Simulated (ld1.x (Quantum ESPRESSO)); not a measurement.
# Pseudopotential generation for Tb: PAW, PBE, part 2 of 2

Aim: build the potential from the settings below, then test how well it stands in for the atom: other configurations, scattering, ghost states and the plane-wave cutoff that it needs.

ld1.x (Quantum ESPRESSO) 7.5; PBE, scalar-relativistic. Step numbers count through all parts.

## Step 3: Transferability test

Contents of Tb.test.in:

```
 &input
   title='Tb', zed=65., rel=1, dft='PBE', iswitch=2,
   config='[Xe] 4f9 5d0 6s1.5 6p0'
 /
 &test
   file_pseudo='Tb.UPF', nconf=8,
   configts(1)='4f9 5s2 5p6 5d0 6s1.5 6p0',
   configts(2)='4f9 5s2 5p6 5d0 6s2 6p0',
   configts(3)='4f9 5s2 5p6 5d0 6s1 6p0',
   configts(4)='4f9 5s2 5p6 5d0 6s0 6p0',
   configts(5)='4f9 5s2 5p6 5d0 6s1 6p1',
   configts(6)='4f9 5s2 5p6 5d1 6s1 6p0',
   configts(7)='4f10 5s2 5p6 5d0 6s0 6p0',
   configts(8)='4f9 5s1 5p6 5d0 6s2 6p0'
 /
```

Run with:

```sh
ld1.x < Tb.test.in > Tb.test.out
```

Tb.test.out, the pseudopotential blocks, each with the warnings that came before it:

```text
     ---------------------- Testing the pseudopotential ----------------------

     Tb
     scalar relativistic calculation

     atomic number is 65.00   valence charge is 19.00
     dft =SLA  PW   PBX  PBC   lsd =0 sic =0 latt =0  beta=0.20 tr2=1.0E-14
     mesh =1263 r(mesh) =  99.54529 xmin = -7.00 dx = 0.01250

     n l     nl             e AE (Ry)        e PS (Ry)    De AE-PS (Ry)
     4 3     4F   1( 9.00)       -0.44488       -0.44492        0.00004
     1 0     5S   1( 2.00)       -3.71441       -3.71445        0.00004
     2 1     5P   1( 6.00)       -2.04906       -2.04910        0.00004
     3 2     5D   1( 0.00)       -0.29307       -0.29309        0.00002
     2 0     6S   1( 1.50)       -0.45114       -0.45116        0.00002
     3 1     6P   1( 0.00)       -0.23475       -0.23476        0.00001

     eps = 8.3E-15  iter =  7

     Etot =  -23417.709843 Ry,  -11708.854922 Ha, -318614.173770 eV
     Etotps =  -728.290037 Ry,    -364.145019 Ha,   -9908.890751 eV

     Ekin =     492.668084 Ry,     246.334042 Ha,    6703.090767 eV
     Encl =    -949.638412 Ry,    -474.819206 Ha,  -12920.488810 eV
     Ehrt =     240.288858 Ry,     120.144429 Ha,    3269.296464 eV
     Ecxc =    -511.608568 Ry,    -255.804284 Ha,   -6960.789172 eV
     (Ecc =     -43.375412 Ry,     -21.687706 Ha,    -590.152548 eV)

     ---------------------- End of pseudopotential test ----------------------

     ---------------------- Testing the pseudopotential ----------------------

     Tb
     scalar relativistic calculation

     atomic number is 65.00   valence charge is 19.00
     dft =SLA  PW   PBX  PBC   lsd =0 sic =0 latt =0  beta=0.20 tr2=1.0E-14
     mesh =1263 r(mesh) =  99.54529 xmin = -7.00 dx = 0.01250

     n l     nl             e AE (Ry)        e PS (Ry)    De AE-PS (Ry)
     4 3     4F   1( 9.00)       -0.22265       -0.22309        0.00045
     1 0     5S   1( 2.00)       -3.48997       -3.48998        0.00002
     2 1     5P   1( 6.00)       -1.82491       -1.82487       -0.00004
     3 2     5D   1( 0.00)       -0.09556       -0.09552       -0.00003
     2 0     6S   1( 2.00)       -0.27228       -0.27226       -0.00002
     3 1     6P   1( 0.00)       -0.08613       -0.08643        0.00030

     eps = 9.0E-15  iter = 14

     Etot =  -23417.890058 Ry,  -11708.945029 Ha, -318616.625721 eV
     Etotps =  -728.470322 Ry,    -364.235161 Ha,   -9911.343649 eV
     dEtot_ae =      -0.180215 Ry
     dEtot_ps =      -0.180285 Ry,   Delta E=       0.000070 Ry

     Ekin =     492.712989 Ry,     246.356494 Ha,    6703.701725 eV
     Encl =    -953.878421 Ry,    -476.939211 Ha,  -12978.177077 eV
     Ehrt =     244.436655 Ry,     122.218328 Ha,    3325.730118 eV
     Ecxc =    -511.741545 Ry,    -255.870772 Ha,   -6962.598415 eV
     (Ecc =     -43.375412 Ry,     -21.687706 Ha,    -590.152548 eV)

     ---------------------- End of pseudopotential test ----------------------

     ---------------------- Testing the pseudopotential ----------------------

     Tb
     scalar relativistic calculation

     atomic number is 65.00   valence charge is 19.00
     dft =SLA  PW   PBX  PBC   lsd =0 sic =0 latt =0  beta=0.20 tr2=1.0E-14
     mesh =1263 r(mesh) =  99.54529 xmin = -7.00 dx = 0.01250

     n l     nl             e AE (Ry)        e PS (Ry)    De AE-PS (Ry)
     4 3     4F   1( 9.00)       -0.68946       -0.68978        0.00032
     1 0     5S   1( 2.00)       -3.96157       -3.96204        0.00047
     2 1     5P   1( 6.00)       -2.29533       -2.29575        0.00042
     3 2     5D   1( 0.00)       -0.51132       -0.51153        0.00021
     2 0     6S   1( 1.00)       -0.64230       -0.64237        0.00007
     3 1     6P   1( 0.00)       -0.39677       -0.39755        0.00079

     eps = 8.4E-15  iter = 11

     Etot =  -23417.437082 Ry,  -11708.718541 Ha, -318610.462666 eV
     Etotps =  -728.017139 Ry,    -364.008569 Ha,   -9905.177775 eV
     dEtot_ae =       0.272761 Ry
     dEtot_ps =       0.272899 Ry,   Delta E=      -0.000138 Ry

     Ekin =     492.445711 Ry,     246.222855 Ha,    6700.065222 eV
     Encl =    -944.820980 Ry,    -472.410490 Ha,  -12854.944307 eV
     Ehrt =     235.824864 Ry,     117.912432 Ha,    3208.560736 eV
     Ecxc =    -511.466734 Ry,    -255.733367 Ha,   -6958.859426 eV
     (Ecc =     -43.375412 Ry,     -21.687706 Ha,    -590.152548 eV)

     ---------------------- End of pseudopotential test ----------------------

     Warning: n=3, l=1 expected 1 nodes, found 2
     ---------------------- Testing the pseudopotential ----------------------

     Tb
     scalar relativistic calculation

     atomic number is 65.00   valence charge is 19.00
     dft =SLA  PW   PBX  PBC   lsd =0 sic =0 latt =0  beta=0.20 tr2=1.0E-14
     mesh =1263 r(mesh) =  99.54529 xmin = -7.00 dx = 0.01250

     n l     nl             e AE (Ry)        e PS (Ry)    De AE-PS (Ry)
     4 3     4F   1( 9.00)       -1.23653       -1.24129        0.00476
     1 0     5S   1( 2.00)       -4.51437       -4.51775        0.00338
     2 1     5P   1( 6.00)       -2.84375       -2.84638        0.00263
     3 2     5D   1( 0.00)       -0.99868       -0.99992        0.00123
     2 0     6S   1( 0.00)       -1.05344       -1.05355        0.00011
     3 1     6P   1( 0.00)       -0.73916       -0.85421        0.11505  !

     eps = 8.2E-16  iter = 23

     Etot =  -23416.590081 Ry,  -11708.295041 Ha, -318598.938634 eV
     Etotps =  -727.169704 Ry,    -363.584852 Ha,   -9893.647838 eV
     dEtot_ae =       1.119762 Ry
     dEtot_ps =       1.120333 Ry,   Delta E=      -0.000572 Ry

     Ekin =     491.172118 Ry,     245.586059 Ha,    6682.737110 eV
     Encl =    -933.332104 Ry,    -466.666052 Ha,  -12698.630183 eV
     Ehrt =     226.153617 Ry,     113.076809 Ha,    3076.976716 eV
     Ecxc =    -511.163336 Ry,    -255.581668 Ha,   -6954.731480 eV
     (Ecc =     -43.375412 Ry,     -21.687706 Ha,    -590.152548 eV)

     ---------------------- End of pseudopotential test ----------------------

     ---------------------- Testing the pseudopotential ----------------------

     Tb
     scalar relativistic calculation

     atomic number is 65.00   valence charge is 19.00
     dft =SLA  PW   PBX  PBC   lsd =0 sic =0 latt =0  beta=0.20 tr2=1.0E-14
     mesh =1263 r(mesh) =  99.54529 xmin = -7.00 dx = 0.01250

     n l     nl             e AE (Ry)        e PS (Ry)    De AE-PS (Ry)
     4 3     4F   1( 9.00)       -0.32500       -0.32630        0.00130
     1 0     5S   1( 2.00)       -3.59597       -3.59718        0.00121
     2 1     5P   1( 6.00)       -1.92982       -1.93086        0.00105
     3 2     5D   1( 0.00)       -0.17041       -0.17087        0.00045
     2 0     6S   1( 1.00)       -0.32952       -0.32973        0.00021
     3 1     6P   1( 1.00)       -0.13148       -0.13160        0.00012

     eps = 8.1E-15  iter = 14

     Etot =  -23417.697965 Ry,  -11708.848982 Ha, -318614.012157 eV
     Etotps =  -728.278167 Ry,    -364.139084 Ha,   -9908.729254 eV
     dEtot_ae =       0.011878 Ry
     dEtot_ps =       0.011870 Ry,   Delta E=       0.000009 Ry

     Ekin =     492.606897 Ry,     246.303448 Ha,    6702.258266 eV
     Encl =    -951.738995 Ry,    -475.869498 Ha,  -12949.068700 eV
     Ehrt =     242.521082 Ry,     121.260541 Ha,    3299.667422 eV
     Ecxc =    -511.667151 Ry,    -255.833576 Ha,   -6961.586242 eV
     (Ecc =     -43.375412 Ry,     -21.687706 Ha,    -590.152548 eV)

     ---------------------- End of pseudopotential test ----------------------

     ---------------------- Testing the pseudopotential ----------------------

     Tb
     scalar relativistic calculation

     atomic number is 65.00   valence charge is 19.00
     dft =SLA  PW   PBX  PBC   lsd =0 sic =0 latt =0  beta=0.20 tr2=1.0E-14
     mesh =1263 r(mesh) =  99.54529 xmin = -7.00 dx = 0.01250

     n l     nl             e AE (Ry)        e PS (Ry)    De AE-PS (Ry)
     4 3     4F   1( 9.00)       -0.16516       -0.16230       -0.00286
     1 0     5S   1( 2.00)       -3.42622       -3.42423       -0.00199
     2 1     5P   1( 6.00)       -1.76618       -1.76474       -0.00144
     3 2     5D   1( 1.00)       -0.06939       -0.06944        0.00006
     2 0     6S   1( 1.00)       -0.25509       -0.25533        0.00024
     3 1     6P   1( 0.00)       -0.08227       -0.08342        0.00115

     eps = 7.5E-15  iter = 16

     Etot =  -23417.708250 Ry,  -11708.854125 Ha, -318614.152090 eV
     Etotps =  -728.288209 Ry,    -364.144104 Ha,   -9908.865875 eV
     dEtot_ae =       0.001593 Ry
     dEtot_ps =       0.001828 Ry,   Delta E=      -0.000235 Ry

     Ekin =     492.749976 Ry,     246.374988 Ha,    6704.204963 eV
     Encl =    -954.770327 Ry,    -477.385164 Ha,  -12990.312077 eV
     Ehrt =     245.548288 Ry,     122.774144 Ha,    3340.854659 eV
     Ecxc =    -511.816146 Ry,    -255.908073 Ha,   -6963.613419 eV
     (Ecc =     -43.375412 Ry,     -21.687706 Ha,    -590.152548 eV)

     ---------------------- End of pseudopotential test ----------------------

     Warning: n=1, l=0 expected 0 nodes, found 1
     ---------------------- Testing the pseudopotential ----------------------

     Tb
     scalar relativistic calculation

     atomic number is 65.00   valence charge is 19.00
     dft =SLA  PW   PBX  PBC   lsd =0 sic =0 latt =0  beta=0.20 tr2=1.0E-14
     mesh =1263 r(mesh) =  99.54529 xmin = -7.00 dx = 0.01250

     n l     nl             e AE (Ry)        e PS (Ry)    De AE-PS (Ry)
     4 3     4F   1(10.00)       -0.26556       -0.24246       -0.02310  !
     1 0     5S   1( 2.00)       -3.61881       -3.62258        0.00376
     2 1     5P   1( 6.00)       -1.99811       -2.00378        0.00567  !
     3 2     5D   1( 0.00)       -0.35798       -0.37448        0.01650  !
     2 0     6S   1( 0.00)       -0.54316       -0.55679        0.01363  !
     3 1     6P   1( 0.00)       -0.32901       -0.34197        0.01296  !

     eps = 5.7E-15  iter = 25

     Etot =  -23417.306725 Ry,  -11708.653362 Ha, -318608.689064 eV
     Etotps =  -727.851877 Ry,    -363.925939 Ha,   -9902.929284 eV
     dEtot_ae =       0.403118 Ry
     dEtot_ps =       0.438160 Ry,   Delta E=      -0.035041 Ry

     Ekin =     504.754728 Ry,     252.377364 Ha,    6867.537933 eV
     Encl =    -962.885538 Ry,    -481.442769 Ha,  -13100.725141 eV
     Ehrt =     242.656713 Ry,     121.328357 Ha,    3301.512773 eV
     Ecxc =    -512.377781 Ry,    -256.188890 Ha,   -6971.254850 eV
     (Ecc =     -43.375412 Ry,     -21.687706 Ha,    -590.152548 eV)

     ---------------------- End of pseudopotential test ----------------------

     Warning: n=2, l=1 expected 0 nodes, found 1
     ---------------------- Testing the pseudopotential ----------------------

     Tb
     scalar relativistic calculation

     atomic number is 65.00   valence charge is 19.00
     dft =SLA  PW   PBX  PBC   lsd =0 sic =0 latt =0  beta=0.20 tr2=1.0E-14
     mesh =1263 r(mesh) =  99.54529 xmin = -7.00 dx = 0.01250

     n l     nl             e AE (Ry)        e PS (Ry)    De AE-PS (Ry)
     4 3     4F   1( 9.00)       -1.12007       -1.21143        0.09137  !
     1 0     5S   1( 1.00)       -4.36382       -4.41950        0.05568  !
     2 1     5P   1( 6.00)       -2.65281       -2.69235        0.03954  !
     3 2     5D   1( 0.00)       -0.72211       -0.74120        0.01908  !
     2 0     6S   1( 2.00)       -0.75885       -0.76224        0.00339
     3 1     6P   1( 0.00)       -0.46987       -0.46987        0.00000

     eps = 7.5E-15  iter = 18

     Etot =  -23413.977950 Ry,  -11706.988975 Ha, -318563.398776 eV
     Etotps =  -724.531094 Ry,    -362.265547 Ha,   -9857.747722 eV
     dEtot_ae =       3.731893 Ry
     dEtot_ps =       3.758943 Ry,   Delta E=      -0.027050 Ry

     Ekin =     480.362877 Ry,     240.181439 Ha,    6535.669894 eV
     Encl =    -921.918172 Ry,    -460.959086 Ha,  -12543.335729 eV
     Ehrt =     227.641019 Ry,     113.820509 Ha,    3097.213843 eV
     Ecxc =    -510.616818 Ry,    -255.308409 Ha,   -6947.295731 eV
     (Ecc =     -43.375412 Ry,     -21.687706 Ha,    -590.152548 eV)

     ---------------------- End of pseudopotential test ----------------------
```

Excitation and ionisation energies from 4f9 5s2 5p6 5d0 6s1.5 6p0, with the error of the potential. A star marks tests that logged a warning.

| valence configuration | charge | ΔE all-electron (eV) | error AE − PS (meV) |
| --- | --- | --- | --- |
| 4f9 5s2 5p6 5d0 6s2 6p0 | 0 | -2.452 | +1.0 |
| 4f9 5s2 5p6 5d0 6s1 6p0 | +1 | 3.711 | -1.9 |
| 4f9 5s2 5p6 5d0 6s0 6p0 * | +2 | 15.235 | -7.8 |
| 4f9 5s2 5p6 5d0 6s1 6p1 | 0 | 0.162 | +0.1 |
| 4f9 5s2 5p6 5d1 6s1 6p0 | 0 | 0.022 | -3.2 |
| 4f10 5s2 5p6 5d0 6s0 6p0 * | +1 | 5.485 | -477 |
| 4f9 5s1 5p6 5d0 6s2 6p0 * | +1 | 50.775 | -368 |

## Step 4: Scattering by logarithmic derivatives

Taken from the files of the generation run. The phase is arctan(r·u′/u) with u = r·R, unwrapped, with energies in Ry. A pole is an energy at which the radial function vanishes at the test radius. The pseudo phase is shifted by a multiple of π to meet the all-electron one at the reference energy. Levels narrower than the energy grid can be missing from the poles. Left out: s, p, where the overlap operator is not positive , so their phases aren't trusted. The last column is the largest difference on the grid between −1 and +1 Ry.

| channel | radius (bohr) | reference (Ry) | poles AE | poles PS | window around the reference with phases within 0.05 rad (Ry) | largest difference near zero (rad) |
| --- | --- | --- | --- | --- | --- | --- |
| d | 3.14 | -0.29 | 0.32, 4.94 | 0.32, 4.81 | below 1.9 | 0.006 |
| f | 3.14 | -0.44 | -0.42, 2.87 | -0.42, 2.87 | the whole range | 0.000 |

Phases (rad) along the scan:

```
E (Ry)    d AE    d PS    f AE    f PS
 -6.00   1.437   1.437   1.445   1.445
 -5.48   1.431   1.430   1.440   1.440
 -4.96   1.423   1.423   1.433   1.433
 -4.44   1.414   1.413   1.426   1.426
 -3.92   1.403   1.402   1.418   1.418
 -3.40   1.389   1.388   1.408   1.408
 -2.88   1.370   1.369   1.396   1.396
 -2.36   1.345   1.343   1.380   1.380
 -1.84   1.305   1.304   1.360   1.360
 -1.32   1.231   1.229   1.330   1.330
 -0.80   1.016   1.013   1.274   1.274
 -0.28  -0.692  -0.692  -1.832  -1.831
  0.24  -1.533  -1.536  -1.991  -1.991
  0.76  -1.706  -1.712  -2.311  -2.311
  1.28  -1.852  -1.864  -3.540  -3.541
  1.80  -2.147  -2.181  -4.382  -4.382
  2.32  -3.334  -3.408  -4.603  -4.603
  2.84  -4.288  -4.295  -4.708  -4.708
  3.36  -4.516  -4.516  -4.786  -4.786
  3.88  -4.612  -4.613  -4.872  -4.872
  4.40  -4.669  -4.673  -5.026  -5.026
  4.92  -4.711  -4.723  -5.615  -5.617
```

## Step 5: Plane-wave convergence, by spherical Bessel functions

A separate test, outside the generator: the pseudo-atom's Hamiltonian at the reference potential is diagonalised in spherical Bessel functions j_l(qr) that vanish at 20 bohr, with q² up to the cutoff.

No cutoffs are read. The overlap operator is not positive in s, p (lowest eigenvalue -0.574), so the test is not defined there. The ghost test is not conclusive.

## Step 6: Results

This closing draws on all 2 parts.

| quantity | value |
| --- | --- |
| cutoffs | not determined |
| bound ghosts | not determined |
| largest test error (AE − PS) | -477 meV, for 4f10 5s2 5p6 5d0 6s0 6p0 (one of 3 tests with a warning) |
| largest phase difference near zero energy, channels read | 0.006 rad |
| lowest eigenvalue of the overlap (Bessel basis) | -0.574 (p) |
| density cutoff estimated by the generator | 857 Ry |

The overlap operator is not positive definite in s, p, so a plane-wave run would break down once the basis is large enough. The worst unpolarised test, 4f10 5s2 5p6 5d0 6s0 6p0, is off by 477 meV on 5.5 eV; by total energies transferability rates as poor. No cutoffs are read. Ghosts could not be judged. Near zero energy the phases of the channels with partial waves that could be evaluated agree within 0.006 rad. These are tests on the free atom; a crystal test is still owed.

Cost: the calculation behind this took 3.4 s on one thread of Arm Neoverse V1. The machine was shared with other jobs, which can slow a run.
